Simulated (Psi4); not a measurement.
**SnH2O2 (SMILES [OH][Sn][OH]): TPSS/def2-SV(P) (core potential, sweep point 1)**

What is the vertical singlet–triplet gap of SnH2O2 at TPSS/def2-SV(P) (core potential, sweep point 1)? The job is set up through a Python script.

The results are computed with Psi4 1.11.

### 1 The system as given

The species is SnH2O2 (5 atoms), meant as a singlet with charge 0. SMILES: `[OH][Sn][OH]`. The shape is that of a PBE0-D4/def2-TZVP optimisation. This is one conformer, not always the lowest.

Bond lengths: O1–Sn2 1.987 Å, Sn2–O3 1.966 Å, O1–H4 0.960 Å, O3–H5 0.964 Å. Angles: O1–Sn2–O3 91.9°, Sn2–O1–H4 116.9°, Sn2–O3–H5 111.9°.

### 2 The energy at TPSS/def2-SV(P) (core potential, sweep point 1)

The input, calc.py:

```python
import psi4

psi4.set_memory('1600 MB')
psi4.set_num_threads(1)
psi4.set_output_file('output.dat', False)

m = psi4.geometry("""
0 1
O     -1.86005742     0.33599330    -1.15991390
Sn    -0.29045091    -1.78371249     1.51348165
O      2.95137426     0.00548021     1.20205479
H     -3.59274731    -0.01058247    -1.57111830
H      2.88598974     1.31354863    -0.06292788
units bohr
symmetry c1
""")

psi4.set_options({
    'basis': 'def2-SV(P)',
    'reference': 'rks',
    'puream': True,
    'scf_type': 'pk',
    'dft_radial_points': 99,
    'dft_spherical_points': 590,
})

result, w = psi4.energy("tpss", return_wfn=True)
print(f'total energy {result:.8f} hartree = {result * 27.211386:.5f} eV')
```

On the command line:

```bash
python calc.py
```

output.dat:

```text
Psi4 1.11 release

   => Loading Basis Set <=

    Name: DEF2-SV(P)
    Role: ORBITAL
    Keyword: BASIS

    !!!  WARNING: ECP capability is in beta. Please check occupations closely.  !!!

         ---------------------------------------------------------
                                   SCF
                              RKS Reference
                        1 Threads,   1525 MiB Core
         ---------------------------------------------------------

  ==> Geometry <==

    Molecular point group: c1
    Full point group: C1

    Geometry (in Bohr), charge = 0, multiplicity = 1:

       Center              X                  Y                   Z               Mass
    ------------   -----------------  -----------------  -----------------  -----------------
         O           -1.742568339814     1.681579509994    -2.332675312298    15.994914619570
         SN          -0.172961829814    -0.438126280006     0.340720237702   119.902201630000
         O            3.068863340186     1.351066419994     0.029293377702    15.994914619570
         H           -3.475258229814     1.335003739994    -2.743879712298     1.007825032230
         H            3.003478820186     2.659134839994    -1.235689292298     1.007825032230

  Running in c1 symmetry.

  Rotational constants: A =      0.32310  B =      0.23682  C =      0.13666 [cm^-1]
  Rotational constants: A =   9686.42744  B =   7099.68265  C =   4096.87299 [MHz]
  Nuclear repulsion =  127.037901338857409

  Charge       = 0
  Multiplicity = 1
  Electrons    = 40
  Nalpha       = 20
  Nbeta        = 20

  ==> Algorithm <==

  SCF Algorithm Type is PK.
  DIIS enabled.
  MOM disabled.
  Fractional occupation disabled.
  Guess Type is SAD.
  Energy threshold   = 1.00e-06
  Density threshold  = 1.00e-06
  Integral threshold = 1.00e-12

  ==> Primary Basis <==

  Basis Set: DEF2-SV(P)
    Blend: DEF2-SV(P)
    Number of shells: 26
    Number of basis functions: 58
    Number of Cartesian functions: 62
    Spherical Harmonics?: true
    Max angular momentum: 2

  Core potential: DEF2-SV(P)
    Number of shells: 4
    Number of ECP primitives: 18
    Number of ECP core electrons: 28
    Max angular momentum: 3

  ==> DFT Potential <==

   => LibXC <=

    Version 7.1.2

   => Composite Functional: TPSS <=

    TPSS Meta-GGA XC Functional

    Deriv               =              1
    GGA                 =           TRUE
    Meta                =           TRUE

    Exchange Hybrid     =          FALSE
    MP2 Hybrid          =          FALSE

   => Exchange Functionals <=

    1.0000   XC_MGGA_X_TPSS

   => Correlation Functionals <=

    1.0000   XC_MGGA_C_TPSS

   => LibXC Density Thresholds  <==

    XC_MGGA_C_TPSS:  1.00E-15
    XC_MGGA_X_TPSS:  1.00E-15

   => Molecular Quadrature <=

    Radial Scheme          =       TREUTLER
    Pruning Scheme         =           NONE
    Nuclear Scheme         =       TREUTLER

    Blocking Scheme        =         OCTREE
    BS radius alpha        =              1
    Pruning alpha          =              1
    Radial Points          =             99
    Spherical Points       =            590
    Total Points           =         278833
    Total Blocks           =           2063
    Max Points             =            256
    Max Functions          =             57
    Weights Tolerance      =       1.00E-15

  ==> Integral Setup <==

  Using in-core PK algorithm.
   Calculation information:
      Number of atoms:                   5
      Number of AO shells:              26
      Number of primitives:             55
      Number of atomic orbitals:        62
      Number of basis functions:        58

      Integral cutoff                 1.00e-12
      Number of threads:                 1

  Performing in-core PK
  Using 2929232 doubles for integral storage.
  We computed 59563 shell quartets total.
  Whereas there are 61776 unique shell quartets.

  ==> DiskJK: Disk-Based J/K Matrices <==

    J tasked:                  Yes
    K tasked:                   No
    wK tasked:                  No
    Memory [MiB]:              169
    Schwarz Cutoff:          1E-12

  Cached 100.0% of DFT collocation blocks in 0.952 [GiB].

  Minimum eigenvalue in the overlap matrix is 3.9245385633E-02.
  Reciprocal condition number of the overlap matrix is 9.9733686325E-03.
    Using symmetric orthogonalization.

  ==> Pre-Iterations <==

  SCF Guess: Superposition of Atomic Densities via on-the-fly atomic UHF (no occupation information).

   -------------------------
    Irrep   Nso     Nmo
   -------------------------
     A         58      58
   -------------------------
    Total      58      58
   -------------------------

  ==> Iterations <==

                        Total Energy        Delta E     RMS |[F,P]|

   @RKS iter SAD:  -364.13576093472386   -3.64136e+02   0.00000e+00
   @RKS iter   1:  -365.27893742672882   -1.14318e+00   1.92206e-02 DIIS/ADIIS
   @RKS iter   2:  -361.33050068706791    3.94844e+00   4.66178e-02 DIIS/ADIIS
   @RKS iter   3:  -365.70640029510378   -4.37590e+00   7.35904e-03 DIIS/ADIIS
   @RKS iter   4:  -365.67754912915592    2.88512e-02   8.25202e-03 DIIS/ADIIS
   @RKS iter   5:  -365.77925518709537   -1.01706e-01   1.17784e-03 DIIS/ADIIS
   @RKS iter   6:  -365.78151088685519   -2.25570e-03   3.22812e-04 DIIS/ADIIS
   @RKS iter   7:  -365.78167215950003   -1.61273e-04   4.83702e-05 DIIS
   @RKS iter   8:  -365.78167619915712   -4.03966e-06   8.96276e-06 DIIS
   @RKS iter   9:  -365.78167632037042   -1.21213e-07   1.85858e-06 DIIS
   @RKS iter  10:  -365.78167632653026   -6.15984e-09   3.09683e-07 DIIS
  Energy and wave function converged.

  ==> Post-Iterations <==

   Electrons on quadrature grid:
      Ntotal   =   40.0000006538 ; deviation = 6.538e-07

    Orbital Energies [Eh]
    ---------------------

    Doubly Occupied:

       1A    -18.871985     2A    -18.867561     3A     -4.920691
       4A     -3.297652     5A     -3.291906     6A     -3.288073
       7A     -0.956442     8A     -0.950117     9A     -0.938505
      10A     -0.935246    11A     -0.931419    12A     -0.875287
      13A     -0.847308    14A     -0.464116    15A     -0.411871
      16A     -0.326742    17A     -0.269694    18A     -0.269607
      19A     -0.240919    20A     -0.225174

    Virtual:

      21A     -0.085061    22A     -0.020928    23A      0.013102
      24A      0.081622    25A      0.106435    26A      0.168804
      27A      0.219390    28A      0.267252    29A      0.271867
      30A      0.352166    31A      0.355108    32A      0.367855
      33A      0.450232    34A      0.553992    35A      0.643531
      36A      0.679997    37A      0.952617    38A      0.957586
      39A      0.992994    40A      1.003524    41A      1.131741
      42A      1.191586    43A      1.282941    44A      1.343151
      45A      2.559048    46A      2.564319    47A      2.565320
      48A      2.624270    49A      2.634398    50A      2.643386
      51A      2.754209    52A      2.758994    53A      3.002820
      54A      3.015361    55A     14.326607    56A     14.879680
      57A     15.078903    58A     51.794657

    Final Occupation by Irrep:
              A
    DOCC [    20 ]
    NA   [    20 ]
    NB   [    20 ]

  @RKS Final Energy:  -365.78167632653026

   => Energetics <=

    Nuclear Repulsion Energy =            127.0379013388574094
    One-Electron Energy =                -838.7574245688512065
    Two-Electron Energy =                 381.8918293928832099
    DFT Exchange-Correlation Energy =     -35.9539824894196585
    Empirical Dispersion Energy =           0.0000000000000000
    VV10 Nonlocal Energy =                  0.0000000000000000
    Total Energy =                       -365.7816763265302598

Computation Completed

Properties will be evaluated at   0.000000,   0.000000,   0.000000 [a0]

Properties computed using the SCF density matrix

 Multipole Moments:

 ------------------------------------------------------------------------------------
     Multipole            Electronic (a.u.)      Nuclear  (a.u.)        Total (a.u.)
 ------------------------------------------------------------------------------------

 L = 1.  Multiply by 2.5417464519 to convert [e a0] to [Debye]
 Dipole X            :         -7.1825496            6.3334203           -0.8491292
 Dipole Y            :        -18.9090591           18.6165279           -0.2925312
 Dipole Z            :         14.8254776          -14.9107793           -0.0853016
 Magnitude           :                                                    0.9021482

 ------------------------------------------------------------------------------------

	total time  =         17 seconds =       0.28 minutes
```

Standard output:

```text
total energy -365.78167633 hartree = -9953.42639 eV
```

Wall time 18 s (1 thread of Intel Xeon Platinum 8124M at 3.00GHz (Skylake/Cascade Lake), shared host); peak memory 1.2 GiB.

(Part 1 of 2 ends here.)
